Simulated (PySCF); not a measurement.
# C₅H₆F₂: core binding energies at several levels of theory

Aim: compute the core binding energies of C₅H₆F₂ (`C[C@H]1C=CC1(F)F`) at several levels, and see how far they spread and what each costs.

Computed with PySCF 2.14.0, with density-fitted response routines of our own, on a single molecule in the gas phase. Atoms count from 0, in the outputs and in this text.

## 1. The starting structure

13 atoms, charge 0, multiplicity 1; geometry from: GFN2-xTB. The atoms were then displaced at random by about 0.01 Å, so the start is not that level's minimum.

Bonds of the start (Å): C0–C1 1.50, C1–C2 1.50, C2–C3 1.37, C3–C4 1.54, C4–F5 1.36, C4–F6 1.35, C4–C1 1.56, C0–H7 1.06, C0–H8 1.12, C0–H9 1.09, C1–H10 1.08, C2–H11 1.07, C3–H12 1.01.

## 2. Geometry optimisation at PBE0-D3(BJ)/def2-SVP

Job settings and geometry (Å):

```
{"job": {"xc": "PBE0", "basis": "def2-SVP", "d3": "d3bj", "grid": 1, "shake": 0.01, "kind": "geom"}, "charge": 0, "multiplicity": 1}
C     -1.541910     0.153480     0.427860
C     -0.364540     0.031690    -0.494040
C      0.708230     1.079850    -0.380850
C      1.709490     0.241920     0.027820
C      0.749380    -0.954940    -0.029880
F      0.513010    -1.582910     1.150730
F      1.084920    -1.930400    -0.903530
H     -2.142600    -0.724850     0.396550
H     -2.181230     1.017640     0.115890
H     -1.244150     0.355850     1.457270
H     -0.680790    -0.169070    -1.509890
H      0.709820     2.140570    -0.547860
H      2.686200     0.324280     0.279620
```

The run is started by

```console
> OMP_NUM_THREADS=1 python probes_run.py task.json out
```

One launch serves the whole session: the jobs run in the order shown.

What it wrote:

```text
step   0  E = -393.06477038  max force = 0.102109
step   1  E = -393.06709859  max force = 0.024543
step   2  E = -393.07208934  max force = 0.010392
step   3  E = -393.07303406  max force = 0.006247
step   4  E = -393.07329669  max force = 0.004953
step   5  E = -393.07337347  max force = 0.001667
step   6  E = -393.07340533  max force = 0.000747
step   7  E = -393.07343241  max force = 0.000942
step   8  E = -393.07345272  max force = 0.000909
step   9  E = -393.07346446  max force = 0.000534
step  10  E = -393.07346839  max force = 0.000266
optimisation converged
```

It took 97 s on 1 thread of Arm Neoverse V1, shared host; peak memory 0.51 GiB.

The steps of the relaxation:

```csv
step,energy from step 0 (eV),largest force component (eV/Å)
0,0.0000,5.2507
1,-0.0634,1.2621
2,-0.1992,0.5344
3,-0.2249,0.3212
4,-0.2320,0.2547
5,-0.2341,0.0857
6,-0.2350,0.0384
7,-0.2357,0.0484
8,-0.2363,0.0467
9,-0.2366,0.0275
10,-0.2367,0.0137
```

Distances of close pairs at the start and the end, largest changes first:

```csv
bond,before (Å),after (Å),change (Å)
C3–H12,1.012,1.092,+0.080
C0–H7,1.065,1.100,+0.036
C3–C4,1.535,1.503,-0.032
C2–C3,1.368,1.341,-0.027
C1–H10,1.083,1.104,+0.021
C2–H11,1.074,1.093,+0.020
C0–H8,1.119,1.101,-0.019
C1–C2,1.504,1.521,+0.016
```

The end geometry stands in the next job.

```csv
at the end point,value
point group (found at 0.08 Å tolerance),C1
"rotational constants (GHz, main isotopes)","3.675, 2.707, 2.162"
dipole moment (D),2.30
```

## 3. X-ray photoelectron lines: SCAN, X2C

Job settings and geometry (Å):

```
{"job": {"kind": "xps"}, "charge": 0, "multiplicity": 1}
C     -1.389133    -0.236270     0.836544
C     -0.476708     0.235782    -0.275586
C      0.660540     1.183121     0.072490
C      1.647532     0.359447    -0.307948
C      0.676225    -0.717827    -0.701924
F      0.750934    -1.864563     0.010485
F      0.676086    -1.076376    -2.003146
H     -2.032929    -1.059368     0.492475
H     -2.040890     0.581957     1.178930
H     -0.807908    -0.597023     1.697786
H     -1.056141     0.561113    -1.156822
H      0.653375     2.193875     0.489315
H      2.736767     0.421177    -0.341634
```

Level: delta-SCF UKS SCAN, pcX-2 on the ionised atom, pcseg-1 elsewhere, spin-free X2C.

What it wrote:

```text
ground state, core basis on atom 0 (C), 159 functions
  cycle   1  E = -393.72320735  |g| = 6.89e-01
  cycle   2  E = -393.62450715  |g| = 1.03e+00
  cycle   3  E = -393.81363839  |g| = 1.18e-01
  cycle   4  E = -393.81638483  |g| = 4.20e-02
  cycle   5  E = -393.81674678  |g| = 1.52e-02
  cycle   6  E = -393.81679496  |g| = 7.19e-03
  cycle   7  E = -393.81680683  |g| = 2.14e-03
  cycle   8  E = -393.81680853  |g| = 5.02e-04
  cycle   9  E = -393.81680665  |g| = 1.41e-04
  E(ground) = -393.81963030 Eh
hole in C 1s of atom 0
  cycle   1  E = -382.56930961  |g| = 1.50e+00
  cycle   2  E = -381.93457754  |g| = 1.79e+00
  cycle   3  E = -383.07046203  |g| = 3.60e-01
  cycle   4  E = -383.09589846  |g| = 2.41e-01
  cycle   5  E = -383.12415351  |g| = 7.57e-02
  cycle   6  E = -383.12679434  |g| = 2.65e-02
  cycle   7  E = -383.12712598  |g| = 7.05e-03
  cycle   8  E = -383.12714426  |g| = 4.96e-03
  cycle   9  E = -383.12715668  |g| = 1.76e-03
  cycle  10  E = -383.12716022  |g| = 1.28e-03
  cycle  11  E = -383.12716552  |g| = 1.00e-03
  cycle  12  E = -383.12716788  |g| = 9.65e-04
  cycle  13  E = -383.12717328  |g| = 9.42e-04
  cycle  14  E = -383.12718692  |g| = 8.77e-04
  cycle  15  E = -383.12720547  |g| = 1.60e-03
  cycle  16  E = -383.12720122  |g| = 6.65e-04
  cycle  17  E = -383.12720117  |g| = 1.81e-03
  cycle  18  E = -383.12720851  |g| = 2.49e-04
  E(ion) = -383.12939678 Eh   <S^2> = 0.7748   hole on atom = 1.000   binding energy = 290.896 eV
ground state, core basis on atom 1 (C), 159 functions
  cycle   1  E = -393.81968699  |g| = 6.03e-02
  cycle   2  E = -393.81961962  |g| = 2.87e-02
  cycle   3  E = -393.81968447  |g| = 2.38e-02
  cycle   4  E = -393.81980345  |g| = 7.16e-03
  cycle   5  E = -393.81981570  |g| = 9.57e-04
  cycle   6  E = -393.81981687  |g| = 3.45e-04
  E(ground) = -393.82290272 Eh
hole in C 1s of atom 1
  cycle   1  E = -382.54563680  |g| = 1.52e+00
  cycle   2  E = -381.50551451  |g| = 2.09e+00
  cycle   3  E = -383.02501417  |g| = 4.70e-01
  cycle   4  E = -383.06382408  |g| = 3.43e-01
  cycle   5  E = -383.11212686  |g| = 8.56e-02
  cycle   6  E = -383.11486941  |g| = 4.34e-02
  cycle   7  E = -383.11568890  |g| = 1.13e-02
  cycle   8  E = -383.11575154  |g| = 5.41e-03
  cycle   9  E = -383.11577486  |g| = 2.17e-03
  cycle  10  E = -383.11578746  |g| = 1.61e-03
  cycle  11  E = -383.11579570  |g| = 1.27e-03
  cycle  12  E = -383.11580192  |g| = 1.13e-03
  cycle  13  E = -383.11581140  |g| = 1.02e-03
  cycle  14  E = -383.11582143  |g| = 6.37e-04
  cycle  15  E = -383.11582610  |g| = 3.76e-04
  E(ion) = -383.11863323 Eh   <S^2> = 0.7782   hole on atom = 1.000   binding energy = 291.278 eV
ground state, core basis on atom 2 (C), 159 functions
  cycle   1  E = -393.82008059  |g| = 5.91e-02
  cycle   2  E = -393.81983172  |g| = 3.80e-02
  cycle   3  E = -393.81976479  |g| = 4.04e-02
  cycle   4  E = -393.82017584  |g| = 7.97e-03
  cycle   5  E = -393.82019112  |g| = 6.29e-04
  cycle   6  E = -393.82019188  |g| = 3.31e-04
  E(ground) = -393.82358904 Eh
hole in C 1s of atom 2
  cycle   1  E = -382.54190337  |g| = 1.51e+00
  cycle   2  E = -381.43300382  |g| = 2.08e+00
  cycle   3  E = -382.99515116  |g| = 5.44e-01
  cycle   4  E = -383.08618255  |g| = 3.05e-01
  cycle   5  E = -383.11871993  |g| = 8.09e-02
  cycle   6  E = -383.12122626  |g| = 2.46e-02
  cycle   7  E = -383.12157877  |g| = 1.21e-02
  cycle   8  E = -383.12173582  |g| = 9.76e-03
  cycle   9  E = -383.12183573  |g| = 5.26e-03
  cycle  10  E = -383.12195018  |g| = 4.60e-03
  cycle  11  E = -383.12199983  |g| = 2.23e-03
  cycle  12  E = -383.12200825  |g| = 1.16e-03
  cycle  13  E = -383.12201004  |g| = 8.83e-04
  cycle  14  E = -383.12201080  |g| = 3.42e-04
  E(ion) = -383.12501250 Eh   <S^2> = 0.8467   hole on atom = 1.000   binding energy = 291.123 eV
ground state, core basis on atom 3 (C), 159 functions
  cycle   1  E = -393.82079953  |g| = 6.25e-02
  cycle   2  E = -393.82005187  |g| = 6.08e-02
  cycle   3  E = -393.82057557  |g| = 4.07e-02
  cycle   4  E = -393.82100611  |g| = 6.87e-03
  cycle   5  E = -393.82101694  |g| = 5.90e-04
  cycle   6  E = -393.82101594  |g| = 2.73e-04
  E(ground) = -393.82472544 Eh
hole in C 1s of atom 3
  cycle   1  E = -382.55551238  |g| = 1.51e+00
  cycle   2  E = -381.53494747  |g| = 2.04e+00
  cycle   3  E = -383.02913254  |g| = 4.86e-01
  cycle   4  E = -383.10320392  |g| = 2.72e-01
  cycle   5  E = -383.13047670  |g| = 7.16e-02
  cycle   6  E = -383.13225094  |g| = 2.40e-02
  cycle   7  E = -383.13249921  |g| = 1.06e-02
  cycle   8  E = -383.13257398  |g| = 4.94e-03
  cycle   9  E = -383.13259573  |g| = 2.59e-03
  cycle  10  E = -383.13260894  |g| = 1.89e-03
  cycle  11  E = -383.13261188  |g| = 6.01e-04
  cycle  12  E = -383.13261291  |g| = 2.67e-04
  E(ion) = -383.13643130 Eh   <S^2> = 0.7920   hole on atom = 1.000   binding energy = 290.843 eV
ground state, core basis on atom 4 (C), 159 functions
  cycle   1  E = -393.82803573  |g| = 6.18e-02
  cycle   2  E = -393.82764085  |g| = 4.74e-02
  cycle   3  E = -393.82772776  |g| = 4.24e-02
  cycle   4  E = -393.82817906  |g| = 7.03e-03
  cycle   5  E = -393.82818934  |g| = 1.11e-03
  cycle   6  E = -393.82819017  |g| = 2.97e-04
  E(ground) = -393.83050497 Eh
hole in C 1s of atom 4
  cycle   1  E = -382.41972711  |g| = 1.51e+00
  cycle   2  E = -380.31817930  |g| = 2.66e+00
  cycle   3  E = -382.87766386  |g| = 4.57e-01
  cycle   4  E = -382.92571570  |g| = 3.11e-01
  cycle   5  E = -382.96858273  |g| = 1.33e-01
  cycle   6  E = -382.97491743  |g| = 4.19e-02
  cycle   7  E = -382.97572908  |g| = 1.52e-02
  cycle   8  E = -382.97583022  |g| = 7.23e-03
  cycle   9  E = -382.97585935  |g| = 1.91e-03
  cycle  10  E = -382.97586328  |g| = 1.36e-03
  cycle  11  E = -382.97586634  |g| = 7.43e-04
  cycle  12  E = -382.97586773  |g| = 4.71e-04
  E(ion) = -382.97998595 Eh   <S^2> = 0.7740   hole on atom = 1.000   binding energy = 295.258 eV
ground state, core basis on atom 5 (F), 159 functions
  cycle   1  E = -393.86229109  |g| = 1.20e-01
  cycle   2  E = -393.86173394  |g| = 7.63e-02
  cycle   3  E = -393.86193612  |g| = 6.71e-02
  cycle   4  E = -393.86255833  |g| = 4.66e-03
  cycle   5  E = -393.86256454  |g| = 9.79e-04
  cycle   6  E = -393.86256527  |g| = 4.74e-04
  E(ground) = -393.86703704 Eh
hole in F 1s of atom 5
  cycle   1  E = -367.50113657  |g| = 2.58e+00
  cycle   2  E = -367.13706727  |g| = 2.30e+00
  cycle   3  E = -368.21432587  |g| = 6.42e-01
  cycle   4  E = -368.29688134  |g| = 4.58e-01
  cycle   5  E = -368.38762132  |g| = 1.01e-01
  cycle   6  E = -368.39211592  |g| = 4.99e-02
  cycle   7  E = -368.39326722  |g| = 1.33e-02
  cycle   8  E = -368.39332694  |g| = 6.13e-03
  cycle   9  E = -368.39334327  |g| = 1.56e-03
  cycle  10  E = -368.39334430  |g| = 4.70e-04
  E(ion) = -368.40425753 Eh   <S^2> = 0.7572   hole on atom = 1.000   binding energy = 692.878 eV
ground state, core basis on atom 6 (F), 159 functions
  cycle   1  E = -393.86143178  |g| = 1.39e-01
  cycle   2  E = -393.85908358  |g| = 1.48e-01
  cycle   3  E = -393.86198001  |g| = 5.56e-02
  cycle   4  E = -393.86245601  |g| = 6.15e-03
  cycle   5  E = -393.86246106  |g| = 1.32e-03
  cycle   6  E = -393.86246042  |g| = 3.89e-04
  E(ground) = -393.86753963 Eh
hole in F 1s of atom 6
  cycle   1  E = -367.49930850  |g| = 2.58e+00
  cycle   2  E = -367.12278879  |g| = 2.30e+00
  cycle   3  E = -368.20714004  |g| = 6.50e-01
  cycle   4  E = -368.29260418  |g| = 4.67e-01
  cycle   5  E = -368.38748761  |g| = 1.03e-01
  cycle   6  E = -368.39218533  |g| = 5.10e-02
  cycle   7  E = -368.39339656  |g| = 1.36e-02
  cycle   8  E = -368.39345690  |g| = 5.97e-03
  cycle   9  E = -368.39347165  |g| = 1.44e-03
  cycle  10  E = -368.39347310  |g| = 4.81e-04
  E(ion) = -368.40506372 Eh   <S^2> = 0.7572   hole on atom = 1.000   binding energy = 692.869 eV
```

Wall time 69 s (1 thread of Arm Neoverse V1, shared host); peak memory 0.59 GiB.

Binding energies by hole, beside the orbital energy of the ground state; the difference holds orbital relaxation and, for a density functional, its self-interaction error:

```csv
hole,stands for,environment,ΔSCF (eV),−ε (eV),⟨S²⟩
C1s on C0,C0,methyl carbon,290.90,273.7,0.775
C1s on C1,C1,allylic sp3 CH,291.28,274.4,0.778
C1s on C2,C2,alkene CH,291.12,274.5,0.847
C1s on C3,C3,alkene CH,290.84,274.2,0.792
C1s on C4,C4,allylic fully substituted sp3 carbon bonded to 2 F,295.26,278.1,0.774
F1s on F5,F5,fluorine of a CF2 group,692.88,666.9,0.757
F1s on F6,F6,fluorine of a CF2 group,692.87,667.0,0.757
```

## 4. Core holes by ΔSCF: B3LYP, X2C

Same as in step 3 but for these lines:

```diff
@@ -1,2 +1,2 @@
-{"job": {"kind": "xps"}, "charge": 0, "multiplicity": 1}
+{"job": {"kind": "xps", "xc": "B3LYP"}, "charge": 0, "multiplicity": 1}
 C     -1.389133    -0.236270     0.836544
```

With the program's defaults for keys left out, this is: delta-SCF UKS B3LYP, pcX-2 on the ionised atom, pcseg-1 elsewhere, spin-free X2C.

What it wrote:

```text
ground state, core basis on atom 0 (C), 159 functions
  cycle   1  E = -393.87147575  |g| = 6.85e-01
  cycle   2  E = -393.79276634  |g| = 9.86e-01
  cycle   3  E = -393.95986585  |g| = 8.34e-02
  cycle   4  E = -393.96117246  |g| = 3.38e-02
  cycle   5  E = -393.96142565  |g| = 8.68e-03
  cycle   6  E = -393.96143880  |g| = 3.86e-03
  cycle   7  E = -393.96144352  |g| = 9.47e-04
  cycle   8  E = -393.96144380  |g| = 1.45e-04
  E(ground) = -393.96142346 Eh
hole in C 1s of atom 0
  cycle   1  E = -382.71790585  |g| = 1.51e+00
  cycle   2  E = -382.24106499  |g| = 1.70e+00
  cycle   3  E = -383.23344994  |g| = 2.81e-01
  cycle   4  E = -383.25698437  |g| = 1.42e-01
  cycle   5  E = -383.26648957  |g| = 4.15e-02
  cycle   6  E = -383.26728413  |g| = 1.29e-02
  cycle   7  E = -383.26736922  |g| = 2.63e-03
  cycle   8  E = -383.26737165  |g| = 1.57e-03
  cycle   9  E = -383.26737306  |g| = 6.29e-04
  cycle  10  E = -383.26737379  |g| = 3.04e-04
  E(ion) = -383.26743519 Eh   <S^2> = 0.7598   hole on atom = 1.000   binding energy = 290.998 eV
ground state, core basis on atom 1 (C), 159 functions
  cycle   1  E = -393.96324690  |g| = 4.33e-02
  cycle   2  E = -393.96320476  |g| = 2.19e-02
  cycle   3  E = -393.96323812  |g| = 1.82e-02
  cycle   4  E = -393.96330685  |g| = 3.72e-03
  cycle   5  E = -393.96331058  |g| = 5.46e-04
  cycle   6  E = -393.96331096  |g| = 1.39e-04
  E(ground) = -393.96337946 Eh
hole in C 1s of atom 1
  cycle   1  E = -382.69484609  |g| = 1.53e+00
  cycle   2  E = -381.90869382  |g| = 1.95e+00
  cycle   3  E = -383.20381894  |g| = 3.59e-01
  cycle   4  E = -383.23507131  |g| = 2.25e-01
  cycle   5  E = -383.25495059  |g| = 4.87e-02
  cycle   6  E = -383.25592914  |g| = 1.96e-02
  cycle   7  E = -383.25609321  |g| = 4.20e-03
  cycle   8  E = -383.25610228  |g| = 1.67e-03
  cycle   9  E = -383.25610528  |g| = 5.40e-04
  cycle  10  E = -383.25610580  |g| = 2.22e-04
  E(ion) = -383.25618301 Eh   <S^2> = 0.7610   hole on atom = 1.000   binding energy = 291.358 eV
ground state, core basis on atom 2 (C), 159 functions
  cycle   1  E = -393.96409058  |g| = 4.51e-02
  cycle   2  E = -393.96399946  |g| = 2.79e-02
  cycle   3  E = -393.96407849  |g| = 2.07e-02
  cycle   4  E = -393.96417433  |g| = 5.45e-03
  cycle   5  E = -393.96418401  |g| = 3.60e-04
  E(ground) = -393.96425499 Eh
hole in C 1s of atom 2
  cycle   1  E = -382.69117520  |g| = 1.52e+00
  cycle   2  E = -381.87363530  |g| = 1.94e+00
  cycle   3  E = -383.18123607  |g| = 4.24e-01
  cycle   4  E = -383.23731321  |g| = 2.22e-01
  cycle   5  E = -383.25963059  |g| = 3.89e-02
  cycle   6  E = -383.26037406  |g| = 1.30e-02
  cycle   7  E = -383.26048074  |g| = 4.89e-03
  cycle   8  E = -383.26052366  |g| = 3.25e-03
  cycle   9  E = -383.26054787  |g| = 2.05e-03
  cycle  10  E = -383.26056018  |g| = 7.99e-04
  cycle  11  E = -383.26056122  |g| = 3.28e-04
  E(ion) = -383.26063910 Eh   <S^2> = 0.7817   hole on atom = 1.000   binding energy = 291.260 eV
ground state, core basis on atom 3 (C), 159 functions
  cycle   1  E = -393.96493028  |g| = 4.48e-02
  cycle   2  E = -393.96472251  |g| = 3.46e-02
  cycle   3  E = -393.96485104  |g| = 2.56e-02
  cycle   4  E = -393.96501752  |g| = 1.99e-03
  cycle   5  E = -393.96501942  |g| = 3.67e-04
  E(ground) = -393.96509050 Eh
hole in C 1s of atom 3
  cycle   1  E = -382.70309869  |g| = 1.52e+00
  cycle   2  E = -381.92277742  |g| = 1.93e+00
  cycle   3  E = -383.20796334  |g| = 3.86e-01
  cycle   4  E = -383.25489747  |g| = 2.01e-01
  cycle   5  E = -383.27087556  |g| = 3.91e-02
  cycle   6  E = -383.27149625  |g| = 1.11e-02
  cycle   7  E = -383.27156043  |g| = 4.25e-03
  cycle   8  E = -383.27158068  |g| = 2.33e-03
  cycle   9  E = -383.27158841  |g| = 1.06e-03
  cycle  10  E = -383.27159209  |g| = 6.07e-04
  cycle  11  E = -383.27159204  |g| = 2.18e-04
  E(ion) = -383.27173753 Eh   <S^2> = 0.7709   hole on atom = 1.000   binding energy = 290.981 eV
ground state, core basis on atom 4 (C), 159 functions
  cycle   1  E = -393.97127693  |g| = 5.09e-02
  cycle   2  E = -393.97113378  |g| = 4.28e-02
  cycle   3  E = -393.97141750  |g| = 1.64e-02
  cycle   4  E = -393.97145980  |g| = 3.75e-03
  cycle   5  E = -393.97146147  |g| = 2.88e-04
  E(ground) = -393.97124356 Eh
hole in C 1s of atom 4
  cycle   1  E = -382.56721490  |g| = 1.52e+00
  cycle   2  E = -381.19653688  |g| = 2.37e+00
  cycle   3  E = -383.05997119  |g| = 3.71e-01
  cycle   4  E = -383.10524690  |g| = 1.56e-01
  cycle   5  E = -383.11548088  |g| = 6.59e-02
  cycle   6  E = -383.11737299  |g| = 2.24e-02
  cycle   7  E = -383.11761906  |g| = 3.07e-03
  cycle   8  E = -383.11762553  |g| = 1.84e-03
  cycle   9  E = -383.11762787  |g| = 6.60e-04
  cycle  10  E = -383.11762870  |g| = 1.48e-04
  E(ion) = -383.11737167 Eh   <S^2> = 0.7621   hole on atom = 1.000   binding energy = 295.349 eV
ground state, core basis on atom 5 (F), 159 functions
  cycle   1  E = -394.01203504  |g| = 8.67e-02
  cycle   2  E = -394.01167261  |g| = 6.48e-02
  cycle   3  E = -394.01208399  |g| = 3.73e-02
  cycle   4  E = -394.01228586  |g| = 2.51e-03
  cycle   5  E = -394.01228629  |g| = 9.85e-04
  cycle   6  E = -394.01228565  |g| = 1.48e-04
  E(ground) = -394.01213943 Eh
hole in F 1s of atom 5
  cycle   1  E = -367.66118516  |g| = 2.60e+00
  cycle   2  E = -367.50018411  |g| = 2.22e+00
  cycle   3  E = -368.47411421  |g| = 4.77e-01
  cycle   4  E = -368.50796829  |g| = 3.55e-01
  cycle   5  E = -368.56028766  |g| = 5.24e-02
  cycle   6  E = -368.56131655  |g| = 2.38e-02
  cycle   7  E = -368.56158585  |g| = 5.57e-03
  cycle   8  E = -368.56159941  |g| = 1.49e-03
  cycle   9  E = -368.56160008  |g| = 3.97e-04
  E(ion) = -368.56113692 Eh   <S^2> = 0.7549   hole on atom = 1.000   binding energy = 692.557 eV
ground state, core basis on atom 6 (F), 159 functions
  cycle   1  E = -394.01208816  |g| = 9.55e-02
  cycle   2  E = -394.01135575  |g| = 8.99e-02
  cycle   3  E = -394.01241809  |g| = 3.27e-02
  cycle   4  E = -394.01258078  |g| = 2.85e-03
  cycle   5  E = -394.01258187  |g| = 9.01e-04
  cycle   6  E = -394.01258169  |g| = 2.18e-04
  E(ground) = -394.01262451 Eh
hole in F 1s of atom 6
  cycle   1  E = -367.66152241  |g| = 2.60e+00
  cycle   2  E = -367.49514140  |g| = 2.22e+00
  cycle   3  E = -368.47073817  |g| = 4.83e-01
  cycle   4  E = -368.50562388  |g| = 3.60e-01
  cycle   5  E = -368.55986969  |g| = 5.40e-02
  cycle   6  E = -368.56098823  |g| = 2.42e-02
  cycle   7  E = -368.56126654  |g| = 5.74e-03
  cycle   8  E = -368.56127992  |g| = 1.35e-03
  cycle   9  E = -368.56128114  |g| = 4.18e-04
  E(ion) = -368.56137157 Eh   <S^2> = 0.7549   hole on atom = 1.000   binding energy = 692.564 eV
```

Wall time 75 s (1 thread of Arm Neoverse V1, shared host); peak memory 0.63 GiB.

Binding energies by hole, beside the orbital energy of the ground state; the difference holds orbital relaxation and, for a density functional, its self-interaction error:

```csv
hole,stands for,environment,ΔSCF (eV),−ε (eV),⟨S²⟩
C1s on C0,C0,methyl carbon,291.00,277.0,0.760
C1s on C1,C1,allylic sp3 CH,291.36,277.7,0.761
C1s on C2,C2,alkene CH,291.26,277.8,0.782
C1s on C3,C3,alkene CH,290.98,277.5,0.771
C1s on C4,C4,allylic fully substituted sp3 carbon bonded to 2 F,295.35,281.4,0.762
F1s on F5,F5,fluorine of a CF2 group,692.56,672.4,0.755
F1s on F6,F6,fluorine of a CF2 group,692.56,672.4,0.755
```

(Continued in part 2 of 4.)
